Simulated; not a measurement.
# Filling a parabolic well with ω = 0.107 hartree*, 29 to 33 electrons, part 2 of 2

a radial solver, non-relativistic spin-polarised Kohn-Sham, LDA (Slater exchange, Perdew-Wang correlation), spherically averaged shells. The steps go on from the part before.

**5. 32 electrons**

Next run: add 1f down. Settings:

```ini
kind = parabolic
xc = PW
omega = 0.107  # hartree
z = 0  # e
electrons = 32
background = 0  # e
configuration = 1s2 1p6 1d10 2s2 1f(up 7, down 5)
```

Results of the run (chosen fields of its result record, rounded):

```text
status: converged
energy_total [hartree]: 63.2825096
energy_kinetic [hartree]: 1.851763
energy_external [hartree]: 21.85166
energy_hartree [hartree]: 43.67517
energy_xc [hartree]: -4.096081
energy_background [hartree]: 0.0
orbitals [level, occupation, hartree, mean radius in bohr]:
  - ["1s up", 1, 3.25654, 8.21923]
  - ["1p up", 3, 3.27559, 9.90734]
  - ["1d up", 5, 3.29883, 10.8356]
  - ["2s up", 1, 3.30746, 8.21878]
  - ["1f up", 7, 3.32673, 11.4762]
  - ["1s down", 1, 3.25831, 8.03234]
  - ["1p down", 3, 3.27824, 9.83074]
  - ["1d down", 5, 3.30184, 10.8099]
  - ["2s down", 1, 3.30891, 8.34495]
  - ["1f down", 5, 3.32988, 11.4739]
r2_mean [bohr^2]: 119.288
mag [bohr magneton]: 2
err: 1.2e-10
```

Next run: add 2p up. Changed: configuration = 1s2 1p6 1d10 2s2 1f(up 7, down 4) 2p(up 1, down 0).

Result:

```text
status: converged
energy_total [hartree]: 63.2991061
energy_kinetic [hartree]: 1.864283
energy_external [hartree]: 21.86042
energy_hartree [hartree]: 43.66233
energy_xc [hartree]: -4.08793
energy_background [hartree]: 0.0
orbitals [level, occupation, hartree, mean radius in bohr]:
  - ["1s up", 1, 3.25646, 8.54491]
  - ["1p up", 3, 3.2741, 10.0123]
  - ["1d up", 5, 3.29683, 10.8775]
  - ["2s up", 1, 3.30902, 8.12678]
  - ["1f up", 7, 3.32451, 11.493]
  - ["2p up", 1, 3.34667, 8.92705]
  - ["1s down", 1, 3.26227, 8.59055]
  - ["1p down", 3, 3.27972, 10.0351]
  - ["1d down", 5, 3.30234, 10.8885]
  - ["2s down", 1, 3.31493, 8.08688]
  - ["1f down", 4, 3.32997, 11.5046]
r2_mean [bohr^2]: 119.3359
mag [bohr magneton]: 4
err: 1.4e-09
```

Next run: add 2p down. Changed: configuration = 1s2 1p6 1d10 2s2 1f(up 7, down 4) 2p(up 0, down 1).

Result:

```text
status: converged
energy_total [hartree]: 63.3011796
energy_kinetic [hartree]: 1.864938
energy_external [hartree]: 21.86157
energy_hartree [hartree]: 43.66112
energy_xc [hartree]: -4.086447
energy_background [hartree]: 0.0
orbitals [level, occupation, hartree, mean radius in bohr]:
  - ["1s up", 1, 3.25905, 8.83565]
  - ["1p up", 3, 3.27549, 10.1275]
  - ["1d up", 5, 3.29767, 10.9179]
  - ["2s up", 1, 3.31302, 7.94144]
  - ["1f up", 7, 3.32513, 11.5041]
  - ["1s down", 1, 3.25932, 8.28782]
  - ["1p down", 3, 3.27809, 9.90674]
  - ["1d down", 5, 3.30133, 10.8423]
  - ["2s down", 1, 3.3111, 8.29788]
  - ["1f down", 4, 3.3292, 11.491]
  - ["2p down", 1, 3.34869, 8.96572]
r2_mean [bohr^2]: 119.3421
mag [bohr magneton]: 2
err: 1.3e-09
```

Next run: move 1f up to 1f down. Changed: configuration = 1s2 1p6 1d10 2s2 1f(up 6, down 6).

Result:

```text
status: converged
energy_total [hartree]: 63.2840873
energy_kinetic [hartree]: 1.851558
energy_external [hartree]: 21.85234
energy_hartree [hartree]: 43.67453
energy_xc [hartree]: -4.094343
energy_background [hartree]: 0.0
orbitals [level, occupation, hartree, mean radius in bohr]:
  - ["1s up", 1, 3.25739, 8.12679]
  - ["1p up", 3, 3.27687, 9.86995]
  - ["1d up", 5, 3.30029, 10.823]
  - ["2s up", 1, 3.30813, 8.28053]
  - ["1f up", 6, 3.32826, 11.475]
  - ["1s down", 1, 3.25739, 8.12679]
  - ["1p down", 3, 3.27687, 9.86995]
  - ["1d down", 5, 3.30029, 10.823]
  - ["2s down", 1, 3.30813, 8.28053]
  - ["1f down", 6, 3.32826, 11.475]
r2_mean [bohr^2]: 119.2918
mag [bohr magneton]: 0
err: 1e-09
```

| candidate | configuration | above the lowest (hartree*) |
| --- | --- | --- |
| add 1f down | 1s2 1p6 1d10 2s2 1f(up 7, down 5) | lowest |
| add 2p up | 1s2 1p6 1d10 2s2 1f(up 7, down 4) 2p(up 1, down 0) | 0.0166 |
| add 2p down | 1s2 1p6 1d10 2s2 1f(up 7, down 4) 2p(up 0, down 1) | 0.0187 |
| move 1f up to 1f down | 1s2 1p6 1d10 2s2 1f(up 6, down 6) | 0.00158 |

Kept: 1s2 1p6 1d10 2s2 1f(up 7, down 5).

**6. Electron number 33**

Next run: add 1f down. Settings:

```ini
kind = parabolic
xc = PW
omega = 0.107  # hartree
z = 0  # e
electrons = 33
background = 0  # e
configuration = 1s2 1p6 1d10 2s2 1f(up 7, down 6)
```

Results of the run (chosen fields of its result record, rounded):

```text
status: converged
energy_total [hartree]: 66.6467354
energy_kinetic [hartree]: 1.900118
energy_external [hartree]: 22.99387
energy_hartree [hartree]: 45.97931
energy_xc [hartree]: -4.226559
energy_background [hartree]: 0.0
orbitals [level, occupation, hartree, mean radius in bohr]:
  - ["1s up", 1, 3.32702, 8.14425]
  - ["1p up", 3, 3.3464, 9.94657]
  - ["1d up", 5, 3.36945, 10.9174]
  - ["2s up", 1, 3.37654, 8.37163]
  - ["1f up", 7, 3.39694, 11.5748]
  - ["1s down", 1, 3.32785, 8.04917]
  - ["1p down", 3, 3.34767, 9.90726]
  - ["1d down", 5, 3.37091, 10.9044]
  - ["2s down", 1, 3.37726, 8.43673]
  - ["1f down", 6, 3.39847, 11.5735]
r2_mean [bohr^2]: 121.7196
mag [bohr magneton]: 1
err: 8.8e-10
```

Next run: add 2p up. Changed: configuration = 1s2 1p6 1d10 2s2 1f(up 7, down 5) 2p(up 1, down 0).

Result:

```text
status: converged
energy_total [hartree]: 66.6633856
energy_kinetic [hartree]: 1.912552
energy_external [hartree]: 23.0028
energy_hartree [hartree]: 45.96558
energy_xc [hartree]: -4.21755
energy_background [hartree]: 0.0
orbitals [level, occupation, hartree, mean radius in bohr]:
  - ["1s up", 1, 3.32705, 8.48577]
  - ["1p up", 3, 3.34494, 10.0556]
  - ["1d up", 5, 3.36748, 10.9595]
  - ["2s up", 1, 3.378, 8.2628]
  - ["1f up", 7, 3.39475, 11.5908]
  - ["2p up", 1, 3.41529, 8.98639]
  - ["1s down", 1, 3.33178, 8.62608]
  - ["1p down", 3, 3.34909, 10.1155]
  - ["1d down", 5, 3.37135, 10.9826]
  - ["2s down", 1, 3.38315, 8.16132]
  - ["1f down", 5, 3.3985, 11.6031]
r2_mean [bohr^2]: 121.7669
mag [bohr magneton]: 3
err: 6.6e-10
```

Next run: add 2p down. Changed: configuration = 1s2 1p6 1d10 2s2 1f(up 7, down 5) 2p(up 0, down 1).

Result:

```text
status: converged
energy_total [hartree]: 66.6647217
energy_kinetic [hartree]: 1.912991
energy_external [hartree]: 23.00355
energy_hartree [hartree]: 45.9648
energy_xc [hartree]: -4.216614
energy_background [hartree]: 0.0
orbitals [level, occupation, hartree, mean radius in bohr]:
  - ["1s up", 1, 3.32973, 8.79378]
  - ["1p up", 3, 3.34636, 10.1784]
  - ["1d up", 5, 3.36834, 11.0024]
  - ["2s up", 1, 3.3819, 8.05904]
  - ["1f up", 7, 3.39538, 11.6028]
  - ["1s down", 1, 3.32885, 8.31088]
  - ["1p down", 3, 3.34751, 9.98355]
  - ["1d down", 5, 3.37039, 10.9357]
  - ["2s down", 1, 3.37938, 8.38117]
  - ["1f down", 5, 3.39779, 11.5893]
  - ["2p down", 1, 3.41659, 9.01408]
r2_mean [bohr^2]: 121.7708
mag [bohr magneton]: 1
err: 1.9e-10
```

| candidate | configuration | above the lowest (hartree*) |
| --- | --- | --- |
| add 1f down | 1s2 1p6 1d10 2s2 1f(up 7, down 6) | lowest |
| add 2p up | 1s2 1p6 1d10 2s2 1f(up 7, down 5) 2p(up 1, down 0) | 0.0167 |
| add 2p down | 1s2 1p6 1d10 2s2 1f(up 7, down 5) 2p(up 0, down 1) | 0.0180 |

Lowest: 1s2 1p6 1d10 2s2 1f(up 7, down 6).

From the same record, its empty bound levels (hartree) and its density (bohr, e/bohr³):

```text
empty: [["2p up", 3.4151], ["1g up", 3.4288], ["2d up", 3.457], ["2p down", 3.4157], ["1g down", 3.4304], ["2d down", 3.4578]]
r: [0.4413, 1.55, 2.659, 3.768, 4.877, 5.986, 7.095, 8.204, 9.313, 10.42, 11.53, 12.64, 13.75, 14.86, 15.97, 17.08, 18.18, 19.29, 20.4, 21.51]
n: [0.003895, 0.003618, 0.003129, 0.002608, 0.002259, 0.002208, 0.002458, 0.00289, 0.0033, 0.003438, 0.003096, 0.002273, 0.001285, 0.0005345, 0.0001594, 3.376e-05, 5.207e-06, 5.654e-07, 4.453e-08, 2.524e-09]
```

**7. The series side by side**

| N | configuration | unpaired | chemical potential (hartree*) | addition energy (hartree*) | rms radius (bohr*) |
| --- | --- | --- | --- | --- | --- |
| 29 | 1s2 1p6 1d10 2s2 1f(up 7, down 2) | 5 | 3.085 | 0.0706 | 10.6 |
| 30 | 1s2 1p6 1d10 2s2 1f(up 7, down 3) | 4 | 3.156 | 0.0700 | 10.7 |
| 31 | 1s2 1p6 1d10 2s2 1f(up 7, down 4) | 3 | 3.226 | 0.0695 | 10.8 |
| 32 | 1s2 1p6 1d10 2s2 1f(up 7, down 5) | 2 | 3.295 | 0.0689 | 10.9 |
| 33 | 1s2 1p6 1d10 2s2 1f(up 7, down 6) | 1 | 3.364 | - | 11.0 |

Chemical potential E(N) - E(N-1); addition energy E(N+1) + E(N-1) - 2E(N).

Density of N = 33:

r (bohr*), 1000 × density and a bar:
```
     0.44       3.89 ##############################
     2.10       3.39 ##########################
     3.77       2.61 ####################
     5.43       2.19 #################
     7.09       2.46 ###################
     8.76       3.11 ########################
    10.42       3.44 ##########################
    12.09       2.73 #####################
    13.75       1.28 ##########
    15.41       0.31 ##
    17.08       0.03 
    18.74       0.00 
    20.40       0.00 
    22.07       0.00
```

**8. What came out**

What follows sums up all 2 parts.

```
               quantity                              value
     closed shells at N                 none in this range
most unpaired electrons                        5 at N = 29
configuration at N = 33  1s2 1p6 1d10 2s2 1f(up 7, down 6)
```

**Reading.** No closed-shell configuration falls in this range. Among the lowest states kept at each count, up to 5 electrons are unpaired (N = 29), since exchange favours parallel spins. The model keeps every shell spherical, so real clusters and dots, which can deform, may order levels otherwise.
